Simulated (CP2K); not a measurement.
# PM6 run of C2H5ClSi (SMILES ClC1C[SiH2]1)

What is the vertical singlet–triplet gap of C2H5ClSi at PM6? 

The results are computed with CP2K 2026.2.

1 further run of the same task is left out (set aside as unsound or not needed).

### 1 Starting point

The species is C2H5ClSi (9 atoms), meant as a singlet with charge 0. SMILES: `ClC1C[SiH2]1`. The shape is that of a PBE0-D4/def2-TZVP optimisation.

Bond lengths: Cl1–C2 1.761 Å, C2–C3 1.532 Å, C2–Si4 1.855 Å, C3–Si4 1.853 Å, C2–H5 1.084 Å, C3–H6 1.086 Å, C3–H7 1.085 Å, Si4–H8 1.475 Å, Si4–H9 1.478 Å. Some angles: Cl1–C2–C3 117.2°, Cl1–C2–Si4 122.4°, C3–C2–Si4 65.5°, C2–C3–Si4 65.7°, C2–Si4–C3 48.8°, Cl1–C2–H5 110.3°, C3–C2–H5 115.4°, Si4–C2–H5 119.3°, C2–C3–H6 115.0°, C2–C3–H7 116.2°.

### 2 A single-point energy at PM6

Contents of run.inp:

```
&GLOBAL
  PROJECT run
  RUN_TYPE ENERGY
  PRINT_LEVEL MEDIUM
&END GLOBAL
&FORCE_EVAL
  METHOD QUICKSTEP
  &DFT
    CHARGE 0
    MULTIPLICITY 1
    &QS
      METHOD PM6
      EPS_DEFAULT 1.0E-10
      &SE
        &COULOMB
          CUTOFF [angstrom] 50
          RC_RANGE [angstrom] 0
        &END COULOMB
        &EXCHANGE
          CUTOFF [angstrom] 50
          RC_RANGE [angstrom] 0
        &END EXCHANGE
      &END SE
    &END QS
    &POISSON
      PERIODIC NONE
      POISSON_SOLVER ANALYTIC
    &END POISSON
    &SCF
      SCF_GUESS ATOMIC
      EPS_SCF 1.0E-07
      MAX_SCF 150
      ADDED_MOS 2
      &DIAGONALIZATION
        ALGORITHM STANDARD
      &END DIAGONALIZATION
      &MIXING
        METHOD DIRECT_P_MIXING
        ALPHA 0.4
      &END MIXING
    &END SCF
    &PRINT
      &MOMENTS
        PERIODIC F
        REFERENCE COM
        MAX_MOMENT 1
      &END MOMENTS
      &MO ON
        ENERGIES T
        OCCUPATION_NUMBERS T
        NDIGITS 6
        &EACH
          QS_SCF 0
        &END EACH
        ADD_LAST NUMERIC
      &END MO
      &HIRSHFELD OFF
      &END HIRSHFELD
    &END PRINT
  &END DFT
  &SUBSYS
    &CELL
      ABC [angstrom] 12.7 13.4 14.4
      PERIODIC NONE
    &END CELL
    &COORD
      SCALED T
      Cl   0.42693701   0.49471269   0.34855556
      C    0.44013386   0.55367537   0.45719444
      C    0.54824409   0.54857090   0.50411111
      Si   0.44211024   0.48288433   0.56787500
      H    0.40414961   0.62704104   0.45548611
      H    0.60563780   0.50175000   0.46911806
      H    0.58094488   0.61900373   0.52761111
      H    0.43933071   0.37295896   0.56334722
      H    0.39436220   0.52817537   0.65144444
    &END COORD
  &END SUBSYS
&END FORCE_EVAL
```

On the command line:

```bash
$ OMP_NUM_THREADS=1 cp2k.psmp -i run.inp -o run.out
```

The program printed:

```text
CP2K| version string:                                       CP2K version 2026.2
[...]
 GLOBAL| Method name                                                        CP2K
[...]
 GLOBAL| Run type                                                         ENERGY
[...]
                             - Atoms:                                          9
[...]
                             - Spherical basis functions:                     31
[...]
 Number of electrons:                                                         24
[...]
     1 P_Mix/Diag. 0.40E+00    0.0     0.73092745       -18.3482109084 -1.83E+01
[...]
    23 DIIS/Diag.  0.60E-07    0.0     0.00000006       -23.4952631589  0.00E+00
  *** SCF run converged in    23 steps ***
  Core-core repulsion energy [eV]:                           1321.01198261949094
  Core Hamiltonian energy [eV]:                             -1006.54210003710057
  Two-electron integral energy [eV]:                        -1907.61701442144704
  Electronic energy [eV]:                                   -1960.35060724782397
  Total energy [eV]:                                         -639.33862462833315
  Atomic reference energy [eV]:                               640.05071794144624
  Heat of formation [kcal/mol]:                                16.42126320887516
[...]
 SE_DIPOLE| Moment [Debye]          0.15684880       0.18004404      -3.25877751
 SE_DIPOLE| Derivative [a.u.]       0.00000000       0.00000000       0.00000000
 ENERGY| Total FORCE_EVAL ( QS ) energy [hartree]            -23.495263158925717
[...]
```

It took 0.22 s on 1 thread of Arm Neoverse V2, shared host.

### 3 The triplet at the same level

Contents of molecule.inp:

```
&GLOBAL
  PROJECT_NAME molecule
  RUN_TYPE ENERGY
  PRINT_LEVEL MEDIUM
&END GLOBAL

&FORCE_EVAL
  METHOD Quickstep
  &DFT
    CHARGE 0
    MULTIPLICITY 3
    UKS T
    &QS
      METHOD PM6
      EPS_DEFAULT 1.0E-10
      &SE
        &COULOMB
          CUTOFF [angstrom] 50
          RC_RANGE [angstrom] 0
        &END COULOMB
        &EXCHANGE
          CUTOFF [angstrom] 50
          RC_RANGE [angstrom] 0
        &END EXCHANGE
      &END SE
    &END QS
    &POISSON
      PERIODIC NONE
      POISSON_SOLVER ANALYTIC
    &END POISSON
    &SCF
      SCF_GUESS ATOMIC
      EPS_SCF 1.0E-07
      MAX_SCF 150
      ADDED_MOS 2
      &DIAGONALIZATION
        ALGORITHM STANDARD
      &END DIAGONALIZATION
      &MIXING
        METHOD DIRECT_P_MIXING
        ALPHA 0.4
      &END MIXING
    &END SCF
    &PRINT
      &MOMENTS
        PERIODIC F
        REFERENCE COM
        MAX_MOMENT 1
      &END MOMENTS
      &MO ON
        ENERGIES T
        OCCUPATION_NUMBERS T
        NDIGITS 6
        &EACH
          QS_SCF 0
        &END EACH
        ADD_LAST NUMERIC
      &END MO
      &HIRSHFELD OFF
      &END HIRSHFELD
    &END PRINT
  &END DFT
  &SUBSYS
    &CELL
      ABC [angstrom] 12.7 13.4 14.4
      PERIODIC NONE
    &END CELL
    &COORD
      SCALED T
      Cl   0.42693701   0.49471269   0.34855556
      C    0.44013386   0.55367537   0.45719444
      C    0.54824409   0.54857090   0.50411111
      Si   0.44211024   0.48288433   0.56787500
      H    0.40414961   0.62704104   0.45548611
      H    0.60563780   0.50175000   0.46911806
      H    0.58094488   0.61900373   0.52761111
      H    0.43933071   0.37295896   0.56334722
      H    0.39436220   0.52817537   0.65144444
    &END COORD
  &END SUBSYS
&END FORCE_EVAL
```

On the command line:

```bash
$ OMP_NUM_THREADS=1 cp2k.psmp -i molecule.inp -o molecule.out
```

The program printed:

```text
CP2K| version string:                                       CP2K version 2026.2
[...]
 GLOBAL| Method name                                                        CP2K
[...]
 GLOBAL| Run type                                                         ENERGY
[...]
                             - Atoms:                                          9
[...]
                             - Spherical basis functions:                     31
[...]
 Number of electrons:                                                         13
[...]
     1 P_Mix/Diag. 0.40E+00    0.0     0.38145534       -18.3482109084 -1.83E+01
[...]
    49 DIIS/Diag.  0.38E-07    0.0     0.00000010       -23.3843104630 -4.26E-14
  *** SCF run converged in    49 steps ***
  Core-core repulsion energy [eV]:                           1321.01198261949094
  Core Hamiltonian energy [eV]:                             -1004.89291133422148
  Two-electron integral energy [eV]:                        -1904.87703903171973
  Electronic energy [eV]:                                   -1957.33143085008169
  Total energy [eV]:                                         -636.31944823059041
  Atomic reference energy [eV]:                               640.05071794144624
  Heat of formation [kcal/mol]:                                86.04513045824706
[...]
 SE_DIPOLE| Moment [Debye]          0.24438541       0.21184288      -4.50139116
 SE_DIPOLE| Derivative [a.u.]       0.00000000       0.00000000       0.00000000
 ENERGY| Total FORCE_EVAL ( QS ) energy [hartree]            -23.384310463037181
[...]
```

Run time: 0.3 s. Hardware: 1 thread of Arm Neoverse V2, shared host.

### 4 What came out

Level: PM6.

```
                                        quantity          value
                           singlet: total energy   -23.49526 Eh
                          singlet: dipole moment         3.27 D
                            singlet: HOMO energy       -8.97 eV
                            singlet: LUMO energy       -0.41 eV
                          singlet: HOMO–LUMO gap        8.56 eV
                      singlet: heat of formation  16.4 kcal/mol
                           triplet: total energy   -23.38431 Eh
                          triplet: dipole moment         4.51 D
     triplet: HOMO energy (highest over α and β)       -6.23 eV
      triplet: LUMO energy (lowest over α and β)       -2.11 eV
                      triplet: heat of formation  86.0 kcal/mol
vertical energy of the triplet above the singlet       3.019 eV
```

In words: At this shape the triplet lies 3.02 eV (70 kcal/mol) above the singlet.
